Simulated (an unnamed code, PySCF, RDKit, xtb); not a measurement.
# C2HLiS: a search for the lowest isomer, part 2 of 2

Task: start from the formula C2HLiS, draw up candidate structures, narrow them down in stages, and characterise the one that lies lowest at 298.15 K.

xtb, the unnamed code and PySCF; isolated molecules. The steps go on from the part before.

### 13 Frequencies after a tight-binding relaxation (GFN2-xTB)

Input file start.xyz:

```xyz
5
c489a
C     -1.764696    -1.606425    -0.918850
C     -0.972072    -2.530874    -0.697329
Li    -1.607224    -2.179349    -2.813966
S     -2.767635    -0.529013    -1.659737
H     -0.342234    -3.190004    -0.144850
```

Command:

```bash
$ xtb start.xyz --gfn 2 --ohess tight
```

Standard output, cut to the lines that bear on the results:

```text
* xtb version 6.7.1
[...]
          :  # basis functions                  23          :
[...]
          :  # electrons                        16          :
[...]
          :  Hamiltonian                  GFN2-xTB          :
[...]
          :  net charge                          0          :
          :  unpaired electrons                  0          :
[...]
   *** convergence criteria satisfied after 12 iterations ***
[...]
   *** GEOMETRY OPTIMIZATION CONVERGED AFTER 16 ITERATIONS ***
[...]
   *** convergence criteria satisfied after 3 iterations ***
[...]
         ::                     SUMMARY                     ::
         :::::::::::::::::::::::::::::::::::::::::::::::::::::
         :: total energy              -8.246881346617 Eh    ::
         :: gradient norm              0.000693883216 Eh/a0 ::
         :: HOMO-LUMO gap              2.148717370794 eV    ::
         ::.................................................::
         :: SCC energy                -8.402696711198 Eh    ::
         :: -> isotropic ES            0.044553711991 Eh    ::
         :: -> anisotropic ES          0.004807154166 Eh    ::
         :: -> anisotropic XC          0.007347883688 Eh    ::
         :: -> dispersion             -0.002463817439 Eh    ::
         :: repulsion energy           0.155815364582 Eh    ::
         :: add. restraining           0.000000000000 Eh    ::
         :: total charge              -0.000000000000 e     ::
         :::::::::::::::::::::::::::::::::::::::::::::::::::::
[...]
         8        2.0000           -0.3331415              -9.0652 (HOMO)
         9                         -0.2541775              -6.9165 (LUMO)
[...]
     #   Z          covCN         q      C6AA      α(0)
     1   6          2.648     0.004    27.915     8.644
     2   6          1.944    -0.162    35.697     9.649
     3   3          1.482     0.551    33.197    17.427
     4  16          1.745    -0.462   161.675    21.402
     5   1          0.928     0.069     2.100     2.266
[...]
          | TOTAL ENERGY               -8.246881346617 Eh   |
          | TOTAL ENTHALPY             -8.221493801270 Eh   |
          | TOTAL FREE ENERGY          -8.255204108153 Eh   |
          | GRADIENT NORM               0.000693953163 Eh/α |
[...]
```

### 14 Electronic excitations (TD-PBE0/def2-SVPD)

An in-house driver calls PySCF's response routines at TD-PBE0/def2-SVPD; it has no typed input.

Standard output:

```text
coarse grid: 5496 points
cycle   1  E = -482.0027720944  dE =  4.008e-01  |g| = 2.994e-01  |ddm| = 4.475e+00
cycle   2  E = -482.0103684078  dE = -7.596e-03  |g| = 2.738e-01  |ddm| = 1.396e+00
cycle   3  E = -482.0318760809  dE = -2.151e-02  |g| = 8.895e-02  |ddm| = 6.550e-01
cycle   4  E = -482.0336952310  dE = -1.819e-03  |g| = 2.601e-02  |ddm| = 1.919e-01
cycle   5  E = -482.0338139990  dE = -1.188e-04  |g| = 1.336e-02  |ddm| = 4.408e-02
cycle   6  E = -482.0338756769  dE = -6.168e-05  |g| = 1.392e-03  |ddm| = 2.341e-02
cycle   7  E = -482.0338762014  dE = -5.245e-07  |g| = 3.046e-04  |ddm| = 4.264e-03
final grid: 50384 points
cycle   8  E = -482.0763931003  dE = -2.892e-05  |g| = 7.657e-03  |ddm| = 1.233e-01
cycle   9  E = -482.0763659022  dE =  2.720e-05  |g| = 1.200e-02  |ddm| = 3.853e-02
cycle  10  E = -482.0764097231  dE = -4.382e-05  |g| = 7.081e-04  |ddm| = 2.391e-02
cycle  11  E = -482.0764098391  dE = -1.161e-07  |g| = 5.251e-04  |ddm| = 1.496e-03
cycle  12  E = -482.0764099117  dE = -7.260e-08  |g| = 9.037e-05  |ddm| = 9.155e-04
cycle  13  E = -482.0764099141  dE = -2.328e-09  |g| = 1.342e-05  |ddm| = 2.321e-04
cycle  14  E = -482.0764099141  dE = -6.446e-11  |g| = 3.568e-06  |ddm| = 5.483e-05
converged SCF energy = -482.0764099141

Static polarisability (au): isotropic 55.203, principal 39.300 44.838 81.472

Singlet excitations
state   eV       nm        f      main configurations
  1   3.2619    380.1   0.00000   H->L 0.96
  2   4.0359    307.2   0.03585   H-1->L 0.97
  3   4.8045    258.1   0.00374   H->L+2 0.66, H->L+3 0.24
  4   4.9654    249.7   0.03177   H->L+1 0.95
  5   5.4066    229.3   0.02523   H->L+3 0.69, H->L+2 0.28
  6   5.5301    224.2   0.00424   H->L+4 0.97
  7   5.5854    222.0   0.00015   H-1->L+1 0.93
  8   5.6411    219.8   0.01035   H->L+5 0.41, H-1->L+2 0.37, H-1->L+3 0.15

Triplet excitations (Tamm-Dancoff, eV): 3.1523 3.6065 4.4852
```

The roots found:

```csv
excited state,energy (eV),strength
1,3.262,0.0000
2,4.036,0.0358
3,4.804,0.0037
4,4.965,0.0318
5,5.407,0.0252
6,5.530,0.0042
7,5.585,0.0001
8,5.641,0.0103
```

### 15 NMR shieldings (GIAO PBE0/pcSseg-1)

An in-house driver calls PySCF's response routines at GIAO PBE0/pcSseg-1; it has no typed input.

Standard output:

```text
coarse grid: 5496 points
cycle   1  E = -482.1746704038  dE =  4.275e-01  |g| = 3.102e-01  |ddm| = 2.284e+00
cycle   2  E = -482.1846222966  dE = -9.952e-03  |g| = 2.775e-01  |ddm| = 8.239e-01
cycle   3  E = -482.2052791356  dE = -2.066e-02  |g| = 8.100e-02  |ddm| = 4.279e-01
cycle   4  E = -482.2065877748  dE = -1.309e-03  |g| = 3.371e-02  |ddm| = 8.865e-02
cycle   5  E = -482.2068277392  dE = -2.400e-04  |g| = 1.148e-02  |ddm| = 3.489e-02
cycle   6  E = -482.2068707823  dE = -4.304e-05  |g| = 2.452e-03  |ddm| = 1.869e-02
cycle   7  E = -482.2068722473  dE = -1.465e-06  |g| = 2.746e-04  |ddm| = 3.468e-03
final grid: 50384 points
cycle   8  E = -482.2222571755  dE = -3.193e-05  |g| = 7.760e-03  |ddm| = 2.504e-02
cycle   9  E = -482.2222324781  dE =  2.470e-05  |g| = 1.200e-02  |ddm| = 2.577e-02
cycle  10  E = -482.2222729512  dE = -4.047e-05  |g| = 5.942e-04  |ddm| = 1.760e-02
cycle  11  E = -482.2222730181  dE = -6.691e-08  |g| = 4.926e-04  |ddm| = 1.296e-03
cycle  12  E = -482.2222730833  dE = -6.515e-08  |g| = 9.391e-05  |ddm| = 4.666e-04
cycle  13  E = -482.2222730856  dE = -2.287e-09  |g| = 1.189e-05  |ddm| = 1.148e-04
cycle  14  E = -482.2222730856  dE = -4.138e-11  |g| = 1.991e-06  |ddm| = 2.344e-05
converged SCF energy = -482.2222730856

GIAO shielding tensors (ppm)
atom      isotropic    diamagn.    paramagn.     s11        s22        s33       span
  0 C       62.988     257.393    -194.404    -58.003    -28.942    275.910    333.912
  1 C      131.904     261.469    -129.565     54.890     56.247    284.575    229.685
  2 Li      87.877      99.187     -11.310     81.257     89.657     92.716     11.460
  3 S      721.035    1055.212    -334.177    572.913    602.687    987.505    414.592
  4 H       30.803      31.272      -0.469     24.657     24.722     43.031     18.374
```

Isotropic shieldings (absolute, not shifts):

```
atoms  shielding (ppm)
   C1             63.0
   C2            131.9
  Li3             87.9
   S4            721.0
   H5            30.80
```

### 16 The cation at the same geometry (PBE0/def2-TZVPD)

Input file input.yaml:

```yaml
crystal:
  periodic: [false, false, false]
  atoms:
    - {symbol: C, position_ang: [-1.764696, -1.606425, -0.918850]}
    - {symbol: C, position_ang: [-0.972072, -2.530874, -0.697329]}
    - {symbol: Li, position_ang: [-1.607224, -2.179349, -2.813966]}
    - {symbol: S, position_ang: [-2.767635, -0.529013, -1.659737]}
    - {symbol: H, position_ang: [-0.342234, -3.190004, -0.144850]}
basis:
  gaussian:
    orbitals: def2-TZVPD
hamiltonian:
  xc: pbe0
magnetization:
  spin_polarized: true
  initial_magnetization: 1
total_charge: 1
```

Command:

```bash
$ dft run input.yaml --threads 2 --pin off --max-ram 4350MiB --events-out events.jsonl --progress --plain --runs-dir runs
```

Standard output:

```text
Warning: RAYON_NUM_THREADS=2 ignored (pool sized by the plan → 2); use --threads N
[... 2 set-up lines as earlier in the session ...]
  parameter a = 0.25
  parameter kappa = 0.804
  parameter beta = 0.06672455060314922
  exchange = (1 - a)*pbe_x(kappa = kappa, mu = beta*pi^2/3) + a*exact_x
  correlation = pbe_c(beta = beta)
879 factors; their error is unknown
mean field evaluation 1: about -13100.1834 eV, gradient 5.7e1 eV
mean field evaluation 2: about -13062.1315 eV, gradient 9.4e1 eV
mean field evaluation 4: about -13114.7073 eV, gradient 1.6e1 eV
mean field evaluation 8: about -13116.0002 eV, gradient 1.1e-1 eV
mean field evaluation 16: about -13116.0314 eV, gradient 3.6e-3 eV
mean field -13116.03138885 eV, -482.0052631747 hartree, gradient 1.5e-5 eV, S^2 0.771479; 2 other end points of the search recorded, 0 dependent functions left out
reference -13116.03142115 eV, -482.0052643619 hartree; 16, 15 occupied and 130, 131 virtual orbitals, 879 factors
Total energy: -13116.03142115 eV, -482.0052643619 hartree
```

It took 5.4 s on 2 threads of Arm Neoverse V2, shared host.

Difference from the parent: 7.94 eV.

### 17 The anion at the same geometry (PBE0/def2-TZVPD)

Changes to input.yaml since step 16:

```diff
@@ -11,4 +11,3 @@
     orbitals: def2-TZVPD
-hamiltonian:
-  xc: pbe0
+total_charge: -1
 magnetization:
@@ -16,2 +15,5 @@
   initial_magnetization: 1
-total_charge: 1
+hamiltonian:
+  xc: {name: PBE0}
+scf:
+  lower_state_search: "off"
```

Command:

```bash
$ dft run input.yaml --threads 2 --pin off --max-ram 4350MiB --events-out events.jsonl --progress --plain --runs-dir runs
```

Standard output, cut to the lines that bear on the results:

```text
Warning: RAYON_NUM_THREADS=2 ignored (pool sized by the plan → 2); use --threads N
[... 2 set-up lines as earlier in the session ...]
[...]
879 factors; their error is unknown
[...]
mean field -13124.40902063 eV, -482.3131354642 hartree, gradient 3.8e-6 eV, S^2 0.750563; 0 other end points of the search recorded, 0 dependent functions left out
reference -13124.40906951 eV, -482.3131372606 hartree; 17, 16 occupied and 129, 130 virtual orbitals, 879 factors
Total energy: -13124.40906951 eV, -482.3131372606 hartree
Checks for a lower state left out: stability, starts, cluster_reference, orbital_swaps, neighbouring_geometries, increment
```

Wall time 2.6 s (2 threads of Arm Neoverse V2, shared host).

Parent less the species with the added electron: 0.44 eV.

### 18 The triplet at the same geometry (PBE0/def2-TZVPD)

Changes to input.yaml since step 17:

```diff
@@ -11,9 +11,6 @@
     orbitals: def2-TZVPD
-total_charge: -1
 magnetization:
   spin_polarized: true
-  initial_magnetization: 1
+  initial_magnetization: 2
 hamiltonian:
-  xc: {name: PBE0}
-scf:
-  lower_state_search: "off"
+  xc: pbe0
```

Command:

```bash
$ dft run input.yaml --threads 2 --pin off --max-ram 4350MiB --events-out events.jsonl --progress --plain --runs-dir runs
```

Standard output, cut to the lines that bear on the results:

```text
Warning: RAYON_NUM_THREADS=2 ignored (pool sized by the plan → 2); use --threads N
[... 7 set-up lines as earlier in the session ...]
879 factors; their error is unknown
mean field evaluation 1: about -13108.1890 eV, gradient 4.8e1 eV
mean field evaluation 2: about -13041.2553 eV, gradient 9.9e1 eV
mean field evaluation 4: about -13120.5016 eV, gradient 6.3e0 eV
mean field evaluation 8: about -13120.7843 eV, gradient 2.1e-1 eV
mean field evaluation 16: about -13120.8162 eV, gradient 3.9e-3 eV
mean field evaluation 32: about -13120.7978 eV, gradient 1.2e0 eV
mean field -13120.81620058 eV, -482.1811017626 hartree, gradient 1.7e-5 eV, S^2 2.018353; 2 other end points of the search recorded, 0 dependent functions left out
reference -13120.81624436 eV, -482.1811033714 hartree; 17, 15 occupied and 129, 131 virtual orbitals, 879 factors
Total energy: -13120.81624436 eV, -482.1811033714 hartree
```

It took 8.7 s on 2 threads of Arm Neoverse V2, shared host; peak memory 0.45 GiB.

It lies 3.15 eV above the singlet.

### 19 Stability of the closed-shell solution (PBE0/def2-SVP)

Input file calc.py:

```python
from pyscf import gto, dft

system = gto.M(
    atom=[
    ('C', (-1.764696, -1.606425, -0.918850)),
    ('C', (-0.972072, -2.530874, -0.697329)),
    ('Li', (-1.607224, -2.179349, -2.813966)),
    ('S', (-2.767635, -0.529013, -1.659737)),
    ('H', (-0.342234, -3.190004, -0.144850)),
],
    charge=0,
    spin=0,
    max_memory=3100,
    verbose=3,
    basis='def2-svp',
)

mf = dft.RKS(system)
mf.xc = 'pbe0'
mf = mf.density_fit(auxbasis='def2-universal-jkfit')
mf.max_cycle = 100
mf.grids.level = 3
mf.kernel()
if not mf.converged:
    mf = mf.newton().run(mf.mo_coeff, mf.mo_occ)

etot = mf.e_tot
print('E(%s) = %.9f' % ('PBE0', etot))
mo_i, mo_e, stable_i, stable_e = mf.stability(internal=True, external=True, return_status=True)
print('stable: internal', stable_i, 'external', stable_e)
```

Command:

```bash
$ OMP_NUM_THREADS=2 python calc.py
```

Standard output:

```text
converged SCF energy = -482.065649376696
E(PBE0) = -482.065649377
<class 'pyscf.df.df_jk.DFRKS'> wavefunction is stable in the internal stability analysis
<class 'pyscf.df.df_jk.DFRKS'> wavefunction is stable in the real -> complex stability analysis
<class 'pyscf.df.df_jk.DFRKS'> wavefunction is stable in the RHF/RKS -> UHF/UKS stability analysis
stable: internal True external True
```

### 20 Results

What follows sums up all 2 parts.

```
                                                      quantity                                                                   value
                                        lowest structure found                                       [CH]1[Li]2[S][C]12 ‡, singlet, Cs
                                                 next finalist                          [Li][C]#CS, singlet, 28.6 kcal/mol higher in G
                     share at equilibrium, among the finalists                                                                 100.0 %
                                                        funnel  34 starts, 9 minima at GFN2-xTB, 8 screening runs, 3 relaxed, 2 ranked
harmonic wavenumbers, lowest and highest (r2SCAN-D4/def2-TZVP)                                                       253 and 3424 cm⁻¹
                           rotational constants, same geometry                                             0.8084, 0.1908, 0.1543 cm⁻¹
                               dipole moment (PBE0/def2-TZVPD)                                                                  5.50 D
                                 HOMO energy (PBE0/def2-TZVPD)                                                                -5.78 eV
                                 LUMO energy (PBE0/def2-TZVPD)                                                                -1.35 eV
                               HOMO–LUMO gap (PBE0/def2-TZVPD)                                                                 4.43 eV
                         lowest excitation (TD-PBE0/def2-SVPD)                                                     3.26 eV (f = 0.000)
                  strongest of the states computed, same level                                                     4.04 eV (f = 0.036)
           lowest triplet excitation, same level, Tamm-Dancoff                                                                 3.15 eV
                                    vertical ionisation energy                                                                 7.94 eV
                                    vertical electron affinity                                                                 0.44 eV
                                 vertical triplet less singlet                                                                +3.15 eV
```

`[CH]1[Li]2[S][C]12` ‡ comes out lowest. Among the finalists first place is clear (28.6 kcal/mol); structures outside the list aren't covered. r2SCAN-D4/def2-TZVP, HF/def2-TZVPP and MP2/def2-TZVPP already put its bonding pattern lowest among the structures in one piece. The search is not exhaustive (a finite list of starts, one conformer a finalist), so a lower isomer can't be ruled out. Bonds to the alkali or alkaline-earth atom are largely ionic, and its place along soft bends is ill-defined.

‡ marks the bonded skeleton alone, with all bonds drawn single: no Lewis structure was assigned that passes a check against the bond lengths.
